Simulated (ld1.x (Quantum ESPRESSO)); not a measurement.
# Hafnium: generating and testing an ultrasoft potential

Do these settings give a usable potential? It is generated, then checked for transferability, scattering, ghosts and hardness.

Method: ld1.x (Quantum ESPRESSO) 7.5, PBE, scalar-relativistic.

## (1) Starting point

The settings as typed:

```
element                 : hafnium (Hf, Z = 72)
type                    : ultrasoft
frozen core             : [Kr] 4d10 4f14
valence charge          : 12
reference configuration : 5s2 5p6 5d2 6s2 6p0
partial waves           : 5s (bound): rcut 1.75, rcutus 2.35 bohr; 6s (bound): rcut 1.75, rcutus 2.35 bohr; 5p (bound): rcut 1.85, rcutus 2.30 bohr; 6p (bound, empty): rcut 1.85, rcutus 2.30 bohr; 5d (bound): rcut 1.80, rcutus 2.40 bohr; 5d channel at 0.5 Ry: rcut 1.80, rcutus 2.40 bohr
local potential         : all-electron potential smoothed inside 2.10 bohr (lloc = -1)
core correction         : not asked for
augmentation charge     : PSQ, inside the norm-conserving radii
```

The nodes and maxima of the atom's own shells, from an earlier all-electron run, set the scale for the radii.

All-electron outer shells of the reference configuration (PBE, scalar-relativistic, ld1.x):

```json
{"shell": "4d", "level (eV)": "-206.67", "outermost node (bohr)": "0.23", "outermost maximum (bohr)": "0.47"}
{"shell": "5s", "level (eV)": "-67.02", "outermost node (bohr)": "0.55", "outermost maximum (bohr)": "1.01"}
{"shell": "5p", "level (eV)": "-35.57", "outermost node (bohr)": "0.60", "outermost maximum (bohr)": "1.16"}
{"shell": "4f", "level (eV)": "-16.83", "outermost node (bohr)": "–", "outermost maximum (bohr)": "0.45"}
{"shell": "6s", "level (eV)": "-5.11", "outermost node (bohr)": "1.37", "outermost maximum (bohr)": "2.89"}
{"shell": "5d", "level (eV)": "-2.69", "outermost node (bohr)": "0.67", "outermost maximum (bohr)": "1.69"}
{"shell": "6p", "level (eV)": "-1.40", "outermost node (bohr)": "1.66", "outermost maximum (bohr)": "4.05"}
```

## (2) Generating the potential

Contents of Hf.in:

```
 &input
   title='Hf', zed=72., rel=1, dft='PBE', iswitch=3,
   config='[Xe] 4f14 5d2 6s2 6p0',
   nld=3, rlderiv=2.60, eminld=-7.0, emaxld=5.0, deld=0.02
 /
 &inputp
   pseudotype=3, tm=.true., lloc=-1, rcloc=2.10,
   nlcc=.false.,
   which_augfun='PSQ', rmatch_augfun_nc=.true.,
   file_pseudopw='Hf.UPF', file_wfcaegen='ae.wfc', file_wfcncgen='nc.wfc', file_beta='beta', file_chi='chi', file_wfcusgen='us.wfc'
 /
6
5S  1  0   2.00   0.00  1.75  2.35  0.0
6S  2  0   2.00   0.00  1.75  2.35  0.0
5P  2  1   6.00   0.00  1.85  2.30  0.0
6P  3  1   0.00   0.00  1.85  2.30  0.0
5D  3  2   2.00   0.00  1.80  2.40  0.0
5D  3  2   0.00   0.50  1.80  2.40  0.0
 &test
   configts(1)='5s2 5p6 5d2 6s2 6p0'
 /
```

Command:

```console
$ ld1.x < Hf.in > Hf.out
```

Output in Hf.out (without the banner and most projector matrices):

```text
     Program LD1 v.7.5
     --------------------------- All-electron run ----------------------------

     Hf
     scalar relativistic calculation

     atomic number is 72.00
     dft =PBE   lsd =0 sic =0 latt =0  beta=0.20 tr2=1.0E-14
     Exchange-correlation= PBE
                           (   1   4   3   4   0   0   0)
     mesh =1271 r(mesh) =  99.31870 a.u. xmin = -7.00 dx = 0.01250
     1 Ry =  13.60569312 eV, c = 137.03599908

     n l     nl                  e(Ry)          e(Ha)          e(eV)
     1 0     1S 1( 2.00)     -4798.6110     -2399.3055    -65288.4286
     2 0     2S 1( 2.00)      -820.6457      -410.3228    -11165.4529
     2 1     2P 1( 6.00)      -720.5158      -360.2579     -9803.1172
     3 0     3S 1( 2.00)      -186.9869       -93.4935     -2544.0869
     3 1     3P 1( 6.00)      -157.0786       -78.5393     -2137.1631
     4 0     4S 1( 2.00)       -37.6716       -18.8358      -512.5485
     4 1     4P 1( 6.00)       -27.8617       -13.9309      -379.0778
     3 2     3D 1(10.00)      -121.7032       -60.8516     -1655.8558
     5 0     5S 1( 2.00)        -4.9256        -2.4628       -67.0155
     5 1     5P 1( 6.00)        -2.6146        -1.3073       -35.5735
     4 2     4D 1(10.00)       -15.1900        -7.5950      -206.6705
     4 3     4F 1(14.00)        -1.2373        -0.6187       -16.8347
     5 2     5D 1( 2.00)        -0.1976        -0.0988        -2.6887
     6 0     6S 1( 2.00)        -0.3754        -0.1877        -5.1082
     6 1     6P 1( 0.00)        -0.1026        -0.0513        -1.3962

     final scf error:  9.5E-15 reached in  28 iterations

     Etot =  -30156.442974 Ry,  -15078.221487 Ha, -410299.308785 eV

     Ekin =   33046.727666 Ry,   16523.363833 Ha,  449623.635342 eV
     Encl =  -74400.522534 Ry,  -37200.261267 Ha,-1012270.677782 eV
     Eh   =   11812.508265 Ry,    5906.254132 Ha,  160717.362466 eV
     Exc  =    -615.156371 Ry,    -307.578186 Ha,   -8369.628810 eV

     normalization and overlap integrals

     s(1S/1S) =  1.000000  <r> =   0.0190  <r2> =    0.0005  r(max) =   0.0120
     s(2S/2S) =  1.000000  <r> =   0.0804  <r2> =    0.0076  r(max) =   0.0679
     s(2P/2P) =  1.000000  <r> =   0.0717  <r2> =    0.0063  r(max) =   0.0556
     s(3S/3S) =  1.000000  <r> =   0.2086  <r2> =    0.0498  r(max) =   0.1917
     s(3P/3P) =  1.000000  <r> =   0.2085  <r2> =    0.0504  r(max) =   0.1893
     s(4S/4S) =  1.000000  <r> =   0.4682  <r2> =    0.2475  r(max) =   0.4375
     s(4P/4P) =  1.000000  <r> =   0.4976  <r2> =    0.2818  r(max) =   0.4599
     s(3D/3D) =  1.000000  <r> =   0.1890  <r2> =    0.0419  r(max) =   0.1550
     s(5S/5S) =  1.000000  <r> =   1.1348  <r2> =    1.4495  r(max) =   1.0109
     s(5P/5P) =  1.000000  <r> =   1.3423  <r2> =    2.0507  r(max) =   1.1599
     s(4D/4D) =  1.000000  <r> =   0.5352  <r2> =    0.3323  r(max) =   0.4716
     s(4F/4F) =  1.000000  <r> =   0.6773  <r2> =    0.5953  r(max) =   0.4542
     s(5D/5D) =  1.000000  <r> =   2.5139  <r2> =    7.9530  r(max) =   1.6876
     s(6S/6S) =  1.000000  <r> =   3.4500  <r2> =   13.5887  r(max) =   2.8888
     s(6P/6P) =  1.000000  <r> =   5.1293  <r2> =   30.7367  r(max) =   4.0484

     ------------------------ End of All-electron run ------------------------

     --------------------- Generating US pseudopotential ---------------------

      Generating local potential from pseudized AE potential:
      Matching radius rcloc =   2.1000

      Local pseudo, rcloc= 2.113 Estimated cut-off energy=     5.60 Ry
      Wfc-us  5S rcutus= 2.336  Estimated cut-off energy=    10.73 Ry
      Wfc-us  6S rcutus= 2.336  Estimated cut-off energy=    21.85 Ry
      Wfc-us  5P rcutus= 2.278  Estimated cut-off energy=    16.64 Ry
      Wfc-us  6P rcutus= 2.278  Estimated cut-off energy=    31.08 Ry
      Wfc-us  5D rcutus= 2.395  Estimated cut-off energy=    19.85 Ry
      Wfc-us  5D rcutus= 2.395  Estimated cut-off energy=    23.43 Ry

     Q pseudized with Bessel functions
     Expected ecutrho=     125.9159 due to l1=  2   l2=  2

     ------------------- End of pseudopotential generation -------------------

     [... the all-electron block is printed once more ...]


     Computing logarithmic derivative in   2.59764
     Computing logarithmic derivative in   2.59764
     Computing the partial wave expansion
     R is outside the sphere for l=    0 j= 0.00
     R is outside the sphere for l=    0 j= 0.00
     R is outside the sphere for l=    1 j= 0.00
     R is outside the sphere for l=    1 j= 0.00
     R is outside the sphere for l=    2 j= 0.00
     R is outside the sphere for l=    2 j= 0.00

     ---------------------- Testing the pseudopotential ----------------------

     Hf
     scalar relativistic calculation

     atomic number is 72.00   valence charge is 12.00
     dft =PBE   lsd =0 sic =0 latt =0  beta=0.20 tr2=1.0E-14
     mesh =1271 r(mesh) =  99.31870 xmin = -7.00 dx = 0.01250

     n l     nl             e AE (Ry)        e PS (Ry)    De AE-PS (Ry)
     1 0     5S   1( 2.00)       -4.92555       -4.92550       -0.00005
     2 1     5P   1( 6.00)       -2.61460       -2.61457       -0.00004
     3 2     5D   1( 2.00)       -0.19761       -0.19760       -0.00001
     2 0     6S   1( 2.00)       -0.37544       -0.37544       -0.00000
     3 1     6P   1( 0.00)       -0.10262       -0.10262       -0.00000

     eps = 6.8E-15  iter =  6

     Etot =  -30156.442974 Ry,  -15078.221487 Ha, -410299.308785 eV
     Etotps =   -98.569742 Ry,     -49.284871 Ha,   -1341.109661 eV

     Ekin =      25.297991 Ry,      12.648996 Ha,     344.196707 eV
     Encl =    -186.482775 Ry,     -93.241388 Ha,   -2537.227416 eV
     Ehrt =      75.301176 Ry,      37.650588 Ha,    1024.524693 eV
     Ecxc =     -11.428623 Ry,      -5.714311 Ha,    -155.494337 eV
     Epseu=      -1.257511 Ry,      -0.628756 Ha,     -17.109309 eV

     ---------------------- End of pseudopotential test ----------------------
```

Run time: 3 s. Hardware: 1 thread of Neoverse-V1, shared host. This counts the later configuration tests of the new file too.

Partial waves on a coarse radial grid (AE all-electron, PS pseudo):

| r (bohr) | 5s AE | 5s PS |
| --- | --- | --- |
| 0.120 | 0.2797 | 0.1673 |
| 0.240 | -0.0355 | 0.3276 |
| 0.360 | -0.5894 | 0.4740 |
| 0.480 | -0.3386 | 0.6007 |
| 0.600 | 0.2156 | 0.7032 |
| 0.720 | 0.6924 | 0.7783 |
| 0.840 | 0.9823 | 0.8245 |
| 0.960 | 1.1015 | 0.8418 |
| 1.080 | 1.0997 | 0.8321 |
| 1.200 | 1.0248 | 0.7984 |
| 1.320 | 0.9127 | 0.7450 |
| 1.440 | 0.7878 | 0.6768 |
| 1.560 | 0.6647 | 0.5994 |
| 1.680 | 0.5514 | 0.5179 |
| 1.800 | 0.4516 | 0.4372 |
| 1.920 | 0.3661 | 0.3614 |
| 2.040 | 0.2944 | 0.2936 |
| 2.160 | 0.2354 | 0.2353 |
| 2.280 | 0.1871 | 0.1871 |
| 2.400 | 0.1482 | 0.1482 |
| 2.520 | 0.1170 | 0.1170 |
| 2.640 | 0.0921 | 0.0921 |
| 2.760 | 0.0723 | 0.0723 |
| 2.880 | 0.0567 | 0.0567 |
| 3.000 | 0.0443 | 0.0443 |
| 3.120 | 0.0346 | 0.0346 |

## (3) Transferability test

Contents of Hf.test.in:

```
 &input
   title='Hf', zed=72., rel=1, dft='PBE', iswitch=2,
   config='[Xe] 4f14 5d2 6s2 6p0'
 /
 &test
   file_pseudo='Hf.UPF', nconf=8,
   configts(1)='5s2 5p6 5d2 6s2 6p0',
   configts(2)='5s2 5p6 5d2 6s1 6p0',
   configts(3)='5s2 5p6 5d2 6s0 6p0',
   configts(4)='5s2 5p6 5d1 6s0 6p0',
   configts(5)='5s2 5p6 5d3 6s0 6p0',
   configts(6)='5s2 5p6 5d1 6s2 6p0',
   configts(7)='5s2 5p5 5d2 6s2 6p0',
   configts(8)='5s2 5p6 5d2 6s0 6p2'
 /
```

Command:

```console
$ ld1.x < Hf.test.in > Hf.test.out
```

Hf.test.out, the pseudopotential blocks, each with the warnings that came before it:

```text
     ---------------------- Testing the pseudopotential ----------------------

     Hf
     scalar relativistic calculation

     atomic number is 72.00   valence charge is 12.00
     dft =PBE   lsd =0 sic =0 latt =0  beta=0.20 tr2=1.0E-14
     mesh =1271 r(mesh) =  99.31870 xmin = -7.00 dx = 0.01250

     n l     nl             e AE (Ry)        e PS (Ry)    De AE-PS (Ry)
     1 0     5S   1( 2.00)       -4.92555       -4.92550       -0.00005
     2 1     5P   1( 6.00)       -2.61460       -2.61457       -0.00004
     3 2     5D   1( 2.00)       -0.19761       -0.19760       -0.00001
     2 0     6S   1( 2.00)       -0.37544       -0.37544       -0.00000
     3 1     6P   1( 0.00)       -0.10262       -0.10262       -0.00000

     eps = 6.8E-15  iter =  6

     Etot =  -30156.442974 Ry,  -15078.221487 Ha, -410299.308785 eV
     Etotps =   -98.569742 Ry,     -49.284871 Ha,   -1341.109661 eV

     Ekin =      25.297991 Ry,      12.648996 Ha,     344.196707 eV
     Encl =    -186.482775 Ry,     -93.241388 Ha,   -2537.227416 eV
     Ehrt =      75.301176 Ry,      37.650588 Ha,    1024.524693 eV
     Ecxc =     -11.428623 Ry,      -5.714311 Ha,    -155.494337 eV
     Epseu=      -1.257511 Ry,      -0.628756 Ha,     -17.109309 eV

     ---------------------- End of pseudopotential test ----------------------

     ---------------------- Testing the pseudopotential ----------------------

     Hf
     [...]
     n l     nl             e AE (Ry)        e PS (Ry)    De AE-PS (Ry)
     1 0     5S   1( 2.00)       -5.43473       -5.43788        0.00315
     2 1     5P   1( 6.00)       -3.12470       -3.12648        0.00178
     3 2     5D   1( 2.00)       -0.67663       -0.67628       -0.00035
     2 0     6S   1( 1.00)       -0.80664       -0.80610       -0.00054
     3 1     6P   1( 0.00)       -0.46737       -0.47032        0.00294

     eps = 9.5E-15  iter = 16

     Etot =  -30155.856735 Ry,  -15077.928367 Ha, -410291.332597 eV
     Etotps =   -97.983454 Ry,     -48.991727 Ha,   -1333.132811 eV
     dEtot_ae =       0.586239 Ry
     dEtot_ps =       0.586288 Ry,   Delta E=      -0.000049 Ry

     [...]
     ---------------------- End of pseudopotential test ----------------------

     ---------------------- Testing the pseudopotential ----------------------

     Hf
     [...]
     n l     nl             e AE (Ry)        e PS (Ry)    De AE-PS (Ry)
     1 0     5S   1( 2.00)       -6.03295       -6.04233        0.00938  !
     2 1     5P   1( 6.00)       -3.72086       -3.72671        0.00585  !
     3 2     5D   1( 2.00)       -1.22774       -1.22704       -0.00069
     2 0     6S   1( 0.00)       -1.28626       -1.28353       -0.00273
     3 1     6P   1( 0.00)       -0.88327       -0.90397        0.02070  !

     eps = 4.7E-15  iter = 14

     Etot =  -30154.814546 Ry,  -15077.407273 Ha, -410277.152887 eV
     Etotps =   -96.942419 Ry,     -48.471209 Ha,   -1318.968802 eV
     dEtot_ae =       1.628428 Ry
     dEtot_ps =       1.627323 Ry,   Delta E=       0.001105 Ry

     [...]
     ---------------------- End of pseudopotential test ----------------------

     Warning: n=1, l=0 expected 0 nodes, found 1
     Warning: n=2, l=1 expected 0 nodes, found 1
     Warning: n=3, l=2 expected 0 nodes, found 1
     ---------------------- Testing the pseudopotential ----------------------

     Hf
     [...]
     n l     nl             e AE (Ry)        e PS (Ry)    De AE-PS (Ry)
     1 0     5S   1( 2.00)       -6.92846       -6.95820        0.02974  !
     2 1     5P   1( 6.00)       -4.59441       -4.61685        0.02243  !
     3 2     5D   1( 1.00)       -1.99375       -2.00237        0.00862  !
     2 0     6S   1( 0.00)       -1.90796       -1.90713       -0.00083
     3 1     6P   1( 0.00)       -1.41859       -1.55150        0.13291  !

     eps = 2.7E-16  iter = 31

     Etot =  -30153.212710 Ry,  -15076.606355 Ha, -410255.358809 eV
     Etotps =   -95.337064 Ry,     -47.668532 Ha,   -1297.126837 eV
     dEtot_ae =       3.230264 Ry
     dEtot_ps =       3.232678 Ry,   Delta E=      -0.002414 Ry

     [...]
     ---------------------- End of pseudopotential test ----------------------

     ---------------------- Testing the pseudopotential ----------------------

     Hf
     [...]
     n l     nl             e AE (Ry)        e PS (Ry)    De AE-PS (Ry)
     1 0     5S   1( 2.00)       -5.28449       -5.28589        0.00141
     2 1     5P   1( 6.00)       -2.98489       -2.98430       -0.00059
     3 2     5D   1( 3.00)       -0.58497       -0.58269       -0.00229
     2 0     6S   1( 0.00)       -0.75012       -0.74878       -0.00133
     3 1     6P   1( 0.00)       -0.43199       -0.43300        0.00100

     eps = 2.7E-15  iter = 20

     Etot =  -30155.708766 Ry,  -15077.854383 Ha, -410289.319378 eV
     Etotps =   -97.834660 Ry,     -48.917330 Ha,   -1331.108366 eV
     dEtot_ae =       0.734208 Ry
     dEtot_ps =       0.735082 Ry,   Delta E=      -0.000874 Ry

     [...]
     ---------------------- End of pseudopotential test ----------------------

     BEWARE! Errors in PS-KS equations
     Warning: n=2, l=0 expected 1 nodes, found 2
     ---------------------- Testing the pseudopotential ----------------------

     Hf
     [...]
     n l     nl             e AE (Ry)        e PS (Ry)    De AE-PS (Ry)
     1 0     5S   1( 2.00)       -5.60964       -6.47992        0.87028  !
     2 1     5P   1( 6.00)       -3.28659       -4.13312        0.84653  !
     3 2     5D   1( 1.00)       -0.78464       -0.38601       -0.39863  !
     2 0     6S   1( 2.00)       -0.87102       -1.46296        0.59194  !
     3 1     6P   1( 0.00)       -0.50801       -0.58362        0.07561  !

     eps = 8.5E-16  iter = 35

     Etot =  -30155.965354 Ry,  -15077.982677 Ha, -410292.810441 eV
     Etotps =   -97.332005 Ry,     -48.666003 Ha,   -1324.269397 eV
     dEtot_ae =       0.477619 Ry
     dEtot_ps =       1.237737 Ry,   Delta E=      -0.760117 Ry

     [...]
     ---------------------- End of pseudopotential test ----------------------

     ---------------------- Testing the pseudopotential ----------------------

     Hf
     [...]
     n l     nl             e AE (Ry)        e PS (Ry)    De AE-PS (Ry)
     1 0     5S   1( 2.00)       -5.80392       -5.85412        0.05020  !
     2 1     5P   1( 5.00)       -3.45279       -3.48476        0.03197  !
     3 2     5D   1( 2.00)       -0.87531       -0.88282        0.00751  !
     2 0     6S   1( 2.00)       -0.90669       -0.91016        0.00346
     3 1     6P   1( 0.00)       -0.52406       -0.57181        0.04775  !

     eps = 8.7E-15  iter = 58

     Etot =  -30153.427966 Ry,  -15076.713983 Ha, -410258.287510 eV
     Etotps =   -95.535790 Ry,     -47.767895 Ha,   -1299.830644 eV
     dEtot_ae =       3.015008 Ry
     dEtot_ps =       3.033952 Ry,   Delta E=      -0.018944 Ry

     [...]
     ---------------------- End of pseudopotential test ----------------------
```

2 tests gave no usable energy difference (5s2 5p6 5d1 6s2 6p0; 5s2 5p6 5d2 6s0 6p2); the test run stopped with "negative rho".

Energies count from the reference configuration 5s2 5p6 5d2 6s2 6p0; the error is all-electron less pseudo. A star marks tests that logged a warning.

```csv
valence configuration,charge,ΔE all-electron (eV),error AE − PS (meV)
5s2 5p6 5d2 6s1 6p0,+1,7.976,-0.7
5s2 5p6 5d2 6s0 6p0,+2,22.156,+15
5s2 5p6 5d1 6s0 6p0 *,+3,43.950,-33
5s2 5p6 5d3 6s0 6p0,+1,9.989,-12
5s2 5p5 5d2 6s2 6p0,+1,41.021,-258
```

## (4) Does it scatter like the atom?

Taken from the files of the generation run. The phase is arctan(r·u′/u) with u = r·R, unwrapped, with energies in Ry. A pole is an energy at which the radial function vanishes at the test radius. The pseudo phase is shifted by a multiple of π to meet the all-electron one at the reference energy. Levels narrower than the energy grid can be missing from the poles. Left out: s, p, where the overlap operator is not positive , so their phases aren't trusted. The last column is the largest difference on the grid between −1 and +1 Ry.

| channel | radius (bohr) | reference (Ry) | poles AE | poles PS | window around the reference with phases within 0.05 rad (Ry) | largest difference near zero (rad) |
| --- | --- | --- | --- | --- | --- | --- |
| d | 2.60 | -0.20 | 0.69 | 0.69 | below 3.2 | 0.000 |

Phases (rad) along the scan:

| E (Ry) | d AE | d PS |
| --- | --- | --- |
| -7.00 | 1.423 | 1.423 |
| -6.48 | 1.417 | 1.417 |
| -5.96 | 1.410 | 1.410 |
| -5.44 | 1.402 | 1.402 |
| -4.92 | 1.393 | 1.393 |
| -4.40 | 1.381 | 1.382 |
| -3.88 | 1.368 | 1.368 |
| -3.36 | 1.351 | 1.351 |
| -2.84 | 1.328 | 1.328 |
| -2.32 | 1.295 | 1.295 |
| -1.80 | 1.244 | 1.244 |
| -1.28 | 1.147 | 1.147 |
| -0.76 | 0.872 | 0.871 |
| -0.24 | -0.541 | -0.541 |
| 0.28 | -1.405 | -1.405 |
| 0.80 | -1.600 | -1.600 |
| 1.32 | -1.702 | -1.703 |
| 1.84 | -1.793 | -1.794 |
| 2.36 | -1.911 | -1.914 |
| 2.88 | -2.132 | -2.147 |
| 3.40 | -2.730 | -2.827 |
| 3.92 | -3.808 | -3.938 |
| 4.44 | -4.285 | -4.360 |
| 4.96 | -4.465 | -4.523 |

## (5) Cutoff and ghost test in a Bessel basis

This step uses the generator's waves and projectors in a separate script. Basis: spherical Bessel functions vanishing at 20 bohr, q² up to the cutoff; potential fixed at the reference.

No cutoffs are read. The overlap operator is not positive in s, p (lowest eigenvalue -19.067), so the test is not defined there. The ghost test is not conclusive.

## (6) Summary of results

| quantity | value |
| --- | --- |
| cutoffs | not determined |
| bound ghosts | not determined |
| largest test error (AE − PS) | -258 meV, for 5s2 5p5 5d2 6s2 6p0 (2 tests unsolved) |
| largest phase difference near zero energy, channels read | 0.000 rad |
| lowest eigenvalue of the overlap (Bessel basis) | -19.067 (p) |
| density cutoff estimated by the generator | 126 Ry |

The overlap operator is not positive definite in s, p, so a plane-wave run would break down once the basis is large enough. By total energies transferability is poor: the largest error is 258 meV on 41.0 eV, for 5s2 5p5 5d2 6s2 6p0. The test run broke off, so later configurations gave nothing; the verdict rests on few tests. No cutoffs are read. Ghosts could not be judged. Near zero energy the phases of the channels with partial waves that could be evaluated agree within 0.001 rad. All of this concerns the isolated atom, not yet a solid.
